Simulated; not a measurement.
**GeH3O (charge -1): molecular dynamics**

The plan is to follow the molecule's vibrations and see whether its bonds hold. The start is relaxed first. Runs: 250 steps of 0.5 fs under a Nosé-Hoover thermostat at 1500 K; 250 steps of 1 fs under a Nosé-Hoover thermostat at 1500 K. SMILES of the start: [O-][GeH3].

Method: UHF/def2-SVP.

### 1 The starting structure

Bond lengths: O1–Ge2 1.615 Å, Ge2–H3 1.566 Å, Ge2–H4 1.566 Å, Ge2–H5 1.566 Å. Angles: O1–Ge2–H3 117.1°, O1–Ge2–H4 117.1°, O1–Ge2–H5 117.1°, H3–Ge2–H4 100.9°, H3–Ge2–H5 100.9°, H4–Ge2–H5 100.9°.

Coordinates:

```xyz
5

O    -1.4976    0.4276    0.7294
Ge   -0.0911    0.0260    0.0445
H    -0.0623   -0.0749   -1.5177
H     0.5263   -1.3570    0.4414
H     1.1247    0.9782    0.3024
```

### 2 Relaxing the start

The input, input.yaml:

```yaml
crystal:
  periodic: [false, false, false]
  atoms:
    - { symbol: O, position_ang: [-1.49758, 0.42762, 0.72944] }
    - { symbol: Ge, position_ang: [-0.0911, 0.02604, 0.04449] }
    - { symbol: H, position_ang: [-0.06231, -0.0749, -1.51767] }
    - { symbol: H, position_ang: [0.52628, -1.35701, 0.44138] }
    - { symbol: H, position_ang: [1.12471, 0.97825, 0.30235] }
total_charge: -1
magnetization:
  spin_polarized: true
basis:
  gaussian: { orbitals: def2-SVP }
hamiltonian:
  xc: hf
relax:
  f_tol: 0.02
  max_steps: 40
output:
  orbitals: {}
```

On the command line:

```sh
dft run input.yaml --threads 1 --pin off --max-ram 2048MiB --backend cpu --events-out ev --progress --plain --runs-dir out
```

The log of the run (excerpt; [...] marks lines left out):

```text
Warning: RAYON_NUM_THREADS=1 ignored (pool sized by the plan → 1); use --threads N
[...]
Functional definition: HF
[...]
645 factors; integrals over basis functions are off by at most 3.6e-4 eV
[...]
mean field -58548.46758121 eV, -2151.6164980326 hartree, gradient 2.6e-5 eV, S^2 0.000000; 0 other end points of the search recorded, 0 dependent functions left out
[...]
reference -58548.46758121 eV, -2151.6164980326 hartree; 22, 22 occupied and 39, 39 virtual orbitals, 645 factors
relax step   1: F+E_penalty+E_count = -58548.46758121 eV  Δ(F+E_penalty+E_count) = +0.000e0 eV  max|allowed force component| = 2.159e0 eV/Å  Δτ_max = 0.0000 Å  (31 SCF iters, accepted)
[...]
relax step   3: F+E_penalty+E_count = -58548.53860716 eV  Δ(F+E_penalty+E_count) = -7.155e-3 eV  max|allowed force component| = 1.357e-1 eV/Å  Δτ_max = 0.0160 Å  (26 SCF iters, accepted)
[...]
relax step   4: F+E_penalty+E_count = -58548.53891553 eV  Δ(F+E_penalty+E_count) = -3.084e-4 eV  max|allowed force component| = 8.798e-3 eV/Å  Δτ_max = 0.0044 Å  (28 SCF iters, accepted)
645 factors; integrals over basis functions are off by at most 3.8e-4 eV
[...]
mean field -58548.53891553 eV, -2151.6191195208 hartree, gradient 1.6e-5 eV, S^2 0.000000; 1 other end points of the search recorded, 0 dependent functions left out
[...]
reference -58548.53891553 eV, -2151.6191195208 hartree; 22, 22 occupied and 39, 39 virtual orbitals, 645 factors
Total energy: -58548.53891553 eV, -2151.6191195208 hartree
Atom 0 at    -1.530129     0.436745     0.745361 Å, force    -0.001438     0.000403     0.000701 eV/Å
Atom 1 at    -0.081475     0.023256     0.039689 Å, force    -0.008798     0.002511     0.004275 eV/Å
Atom 2 at    -0.065343    -0.075471    -1.544263 Å, force     0.001872    -0.000750    -0.004943 eV/Å
Atom 3 at     0.533791    -1.380858     0.450573 Å, force     0.003416    -0.004074     0.000182 eV/Å
Atom 4 at     1.143156     0.996327     0.308630 Å, force     0.004947     0.001911    -0.000215 eV/Å
Dipole moment:     0.555972    -0.158689    -0.270823 e Å
```

Run time: 4.8 s. Hardware: 1 thread of Arm Neoverse V1, shared host; peak memory 0.13 GiB.

The steps of the relaxation:

| step | energy from step 1 (eV) | largest force component (eV/Å) |
| --- | --- | --- |
| 1 | 0.0000 | 2.1587 |
| 2 | -0.0639 | 0.7219 |
| 3 | -0.0710 | 0.1357 |
| 4 | -0.0713 | 0.0088 |

Step 1 is the start.

After: Bond lengths: O1–Ge2 1.664 Å, Ge2–H3 1.587 Å, Ge2–H4 1.587 Å, Ge2–H5 1.587 Å. Angles: O1–Ge2–H3 116.6°, O1–Ge2–H4 116.6°, O1–Ge2–H5 116.6°, H3–Ge2–H4 101.5°, H3–Ge2–H5 101.5°, H4–Ge2–H5 101.5°.

### 3 Run 1

250 steps of 0.5 fs under a Nosé-Hoover thermostat at 1500 K, from the relaxed start.

The input, input.yaml:

```yaml
crystal:
  periodic: [false, false, false]
  atoms:
    - { symbol: O, position_ang: [-1.530129, 0.436745, 0.745361] }
    - { symbol: Ge, position_ang: [-0.081475, 0.023256, 0.039689] }
    - { symbol: H, position_ang: [-0.065343, -0.075471, -1.544263] }
    - { symbol: H, position_ang: [0.533791, -1.380858, 0.450573] }
    - { symbol: H, position_ang: [1.143156, 0.996327, 0.30863] }
total_charge: -1
magnetization:
  spin_polarized: true
basis:
  gaussian: { orbitals: def2-SVP }
hamiltonian:
  xc: hf
md:
  timestep: 0.5
  n_steps: 250
  ensemble: nvt_nose_hoover
  temperature: 1500.0
  initial_velocities: maxwell_boltzmann
  seed: 148874
  nose_hoover: { tau: 50.0, chain_length: 1 }
```

On the command line:

```sh
dft run input.yaml --threads 1 --pin off --max-ram 2048MiB --backend cpu --events-out ev --progress --plain --runs-dir out
```

The log of the run (excerpt; [...] marks lines left out):

```text
Warning: RAYON_NUM_THREADS=1 ignored (pool sized by the plan → 1); use --threads N
[...]
[... 1 set-up line as earlier in the session ...]
[...]
648 factors; integrals over basis functions are off by at most 2.7e-4 eV
[...]
mean field -58548.53891641 eV, -2151.6191195529 hartree, gradient 8.5e-6 eV, S^2 0.000000; 0 other end points of the search recorded, 0 dependent functions left out
[...]
reference -58548.53891641 eV, -2151.6191195529 hartree; 22, 22 occupied and 39, 39 virtual orbitals, 648 factors
md step     0: t =     0.00 fs  T =  1500.0 K  F+E_penalty+E_count = -58548.53891641 eV  E_kin = 0.581670 eV  conserved = -58547.95724641 eV  (32 SCF iters)
[...]
md step    18: t =     9.00 fs  T =   215.5 K  F+E_penalty+E_count = -58548.03761661 eV  E_kin = 0.083556 eV  conserved = -58547.95582320 eV  (44 SCF iters)
[...]
md step    36: t =    18.00 fs  T =  1415.5 K  F+E_penalty+E_count = -58548.48614810 eV  E_kin = 0.548918 eV  conserved = -58547.95677239 eV  (26 SCF iters)
[...]
md step    54: t =    27.00 fs  T =   223.1 K  F+E_penalty+E_count = -58548.00315029 eV  E_kin = 0.086511 eV  conserved = -58547.95557046 eV  (27 SCF iters)
[...]
md step    72: t =    36.00 fs  T =  1430.5 K  F+E_penalty+E_count = -58548.42838847 eV  E_kin = 0.554716 eV  conserved = -58547.95648326 eV  (26 SCF iters)
md step    73: t =    36.50 fs  T =  1362.8 K  F+E_penalty+E_count = -58548.39842861 eV  E_kin = 0.528465 eV  conserved = -58547.95638569 eV  (26 SCF iters)
md step    74: t =    37.00 fs  T =  1278.4 K  F+E_penalty+E_count = -58548.36216991 eV  E_kin = 0.495730 eV  conserved = -58547.95628575 eV  (28 SCF iters)
```

### 4 The output, continued: dynamics from the start

The log, continued (excerpt; [...] marks lines left out):

```text
md step    75: t =    37.50 fs  T =  1180.9 K  F+E_penalty+E_count = -58548.32105398 eV  E_kin = 0.457912 eV  conserved = -58547.95618998 eV  (28 SCF iters)
[...]
md step    99: t =    49.50 fs  T =  1393.4 K  F+E_penalty+E_count = -58548.35335200 eV  E_kin = 0.540330 eV  conserved = -58547.95630176 eV  (27 SCF iters)
[...]
md step   123: t =    61.50 fs  T =   263.4 K  F+E_penalty+E_count = -58547.82049938 eV  E_kin = 0.102157 eV  conserved = -58547.95517818 eV  (28 SCF iters)
[...]
md step   147: t =    73.50 fs  T =  1306.4 K  F+E_penalty+E_count = -58548.07327415 eV  E_kin = 0.506608 eV  conserved = -58547.95553696 eV  (39 SCF iters)
[...]
md step   169: t =    84.50 fs  T =  1592.5 K  F+E_penalty+E_count = -58548.09324411 eV  E_kin = 0.617540 eV  conserved = -58547.95537743 eV  (27 SCF iters)
md step   170: t =    85.00 fs  T =  1729.1 K  F+E_penalty+E_count = -58548.13805290 eV  E_kin = 0.670502 eV  conserved = -58547.95555608 eV  (27 SCF iters)
```

### 5 The output, continued: dynamics from the start

Output, continued (excerpt; [...] marks lines left out):

```text
md step   171: t =    85.50 fs  T =  1866.3 K  F+E_penalty+E_count = -58548.18249151 eV  E_kin = 0.723707 eV  conserved = -58547.95578798 eV  (26 SCF iters)
[...]
md step   191: t =    95.50 fs  T =  1027.1 K  F+E_penalty+E_count = -58547.69486984 eV  E_kin = 0.398307 eV  conserved = -58547.95504296 eV  (43 SCF iters)
[...]
md step   211: t =   105.50 fs  T =  2779.3 K  F+E_penalty+E_count = -58548.20096603 eV  E_kin = 1.077742 eV  conserved = -58547.95642779 eV  (46 SCF iters)
[...]
md step   231: t =   115.50 fs  T =  1676.3 K  F+E_penalty+E_count = -58547.63049658 eV  E_kin = 0.650044 eV  conserved = -58547.95532049 eV  (42 SCF iters)
[...]
md step   249: t =   124.50 fs  T =  2615.4 K  F+E_penalty+E_count = -58547.82696991 eV  E_kin = 1.014216 eV  conserved = -58547.95473467 eV  (41 SCF iters)
[...]
md step   250: t =   125.00 fs  T =  2506.7 K  F+E_penalty+E_count = -58547.77544118 eV  E_kin = 0.972052 eV  conserved = -58547.95447244 eV  (45 SCF iters)
Total energy: -58547.77544118 eV, -2151.5910623557 hartree
Atom 0 at    -1.551465     0.370143     0.739449 Å, force     0.562536    -0.037292     0.555668 eV/Å
Atom 1 at    -0.071045     0.031312     0.039876 Å, force    -1.088704     1.141323     0.027559 eV/Å
Atom 2 at    -0.518763     0.171190    -1.566332 Å, force     1.429955    -0.744183     0.698155 eV/Å
Atom 3 at     0.546326    -1.410401     0.649697 Å, force     0.023425     1.152278    -1.085761 eV/Å
Atom 4 at     1.171148     1.255873     0.211930 Å, force    -0.927213    -1.512126    -0.195621 eV/Å
Dipole moment:     0.658821    -0.267645    -0.285925 e Å
```

It took 3.7 min on 1 thread of Arm Neoverse V1, shared host; peak memory 0.23 GiB.

### 6 Frames and traces

The trajectory, every 18 steps (energies from step 0):

```
time (fs)  T (K)  potential energy change (meV/atom)  conserved energy change (meV/atom)
      0.0   1500                                 0.0                                0.00
      9.0    215                               100.3                                0.28
     18.0   1416                                10.6                                0.09
     27.0    223                               107.2                                0.34
     36.0   1430                                22.1                                0.15
     45.0    364                               111.4                                0.35
     54.0   1554                                35.0                                0.17
     63.0    527                               124.2                                0.35
     72.0   1788                                51.6                                0.22
     81.0    893                               134.8                                0.32
     90.0   1931                                84.8                                0.31
     99.0   1311                               154.6                                0.45
    108.0   1867                               149.0                                0.53
    117.0   1726                               182.4                                0.55
    125.0   2507                               152.7                                0.55
```

time (fs), T (K) and a bar:
```
      0.0       1500 ################
      5.5        515 ####
     11.0        257 #
     16.5       1387 ##############
     21.5        839 ########
     27.0        223 
     32.5       1265 #############
     38.0       1074 ###########
     43.5        201 
     49.0       1305 #############
     54.5       1484 ################
     60.0        240 
     65.0       1082 ###########
     70.5       2083 #######################
     76.0        606 #####
     81.5        978 #########
     87.0       2184 ########################
     92.5       1297 #############
     98.0       1190 ############
    103.5       2680 ##############################
    108.5       1666 ##################
    114.0       1521 ################
    119.5       2197 ########################
    125.0       2507 ############################
```

Maxima of the velocity power spectrum (cm⁻¹, relative height; resolution about 530 cm⁻¹): 930 (100).

### 7 Positions and forces

Extended XYZ, with forces in eV/Å:

```xyz
5
time_fs=15.5 T=1233 dE=0.1145
O    -1.530    0.447    0.754    0.121   -0.283   -0.369
Ge   -0.082    0.022    0.036   -0.030    0.261    0.067
H    -0.043   -0.196   -1.591    0.014    0.443    0.691
H     0.622   -1.319    0.431   -0.082   -0.432    0.172
H     1.095    1.006    0.485   -0.023    0.011   -0.561
5
time_fs=31.0 T=922 dE=0.2736
O    -1.526    0.428    0.734   -0.264    0.294    0.476
Ge   -0.081    0.021    0.045   -0.021    1.325   -1.715
H    -0.139    0.170   -1.624    0.058   -0.791    0.842
H     0.420   -1.350    0.535    0.497   -0.503   -0.235
H     1.204    1.012    0.073   -0.270   -0.325    0.632
5
time_fs=47.0 T=833 dE=0.3827
O    -1.539    0.435    0.761    0.651   -0.070   -0.424
Ge   -0.080    0.030    0.035   -0.288   -1.522    0.387
H    -0.141   -0.386   -1.537    0.173    1.163    0.271
H     0.609   -1.420    0.286   -0.323    0.148    0.533
H     1.175    0.856    0.571   -0.213    0.280   -0.768
5
time_fs=62.5 T=418 dE=0.6613
O    -1.506    0.439    0.757   -0.941   -0.131    0.088
Ge   -0.087    0.013    0.036    1.198    2.373    0.057
H     0.110    0.389   -1.517   -0.526   -1.466   -0.107
H     0.464   -1.329    0.680    0.311    0.100   -0.860
H     1.075    1.209    0.164   -0.042   -0.876    0.822
5
time_fs=78.0 T=485 dE=0.8138
O    -1.552    0.421    0.750    1.063   -0.044   -0.117
Ge   -0.077    0.037    0.040   -0.195   -2.536   -0.399
H    -0.280   -0.475   -1.518    0.353    1.592    0.294
H     0.694   -1.484    0.097   -0.607    0.649    1.000
H     1.250    0.783    0.558   -0.615    0.339   -0.779
5
time_fs=94.0 T=1074 dE=0.8110
O    -1.522    0.402    0.750   -0.475    0.202    0.146
Ge   -0.081    0.022    0.039    0.512    1.677   -0.875
H    -0.053    0.402   -1.664   -0.144   -1.514    1.192
H     0.374   -1.383    0.740    0.446    0.595   -1.225
H     1.147    1.150    0.092   -0.338   -0.961    0.762
5
time_fs=109.5 T=1343 dE=0.9689
O    -1.538    0.408    0.775    0.441   -0.500   -0.802
Ge   -0.086    0.035    0.032    2.188   -1.512    0.159
H     0.105   -0.501   -1.626   -0.610    1.634    1.246
H     0.886   -1.381    0.261   -1.173    0.827    0.664
H     1.114    1.039    0.672   -0.847   -0.450   -1.267
5
time_fs=125.0 T=2507 dE=0.7635
O    -1.552    0.370    0.739    0.562   -0.037    0.556
Ge   -0.071    0.031    0.040   -1.089    1.141    0.028
H    -0.519    0.171   -1.566    1.430   -0.744    0.698
H     0.546   -1.410    0.650    0.023    1.152   -1.086
H     1.171    1.256    0.212   -0.927   -1.512   -0.196
```

Reading of run 1. Against a set 1500 K the second half averages 1623 K with a spread of 651 K. The conserved energy strays from its start by at most 0.67 meV/atom, 0.7 % of the mean kinetic energy, so a step of 0.5 fs is short enough over this time. No bond forms or breaks.

[end of part 1 of 2]
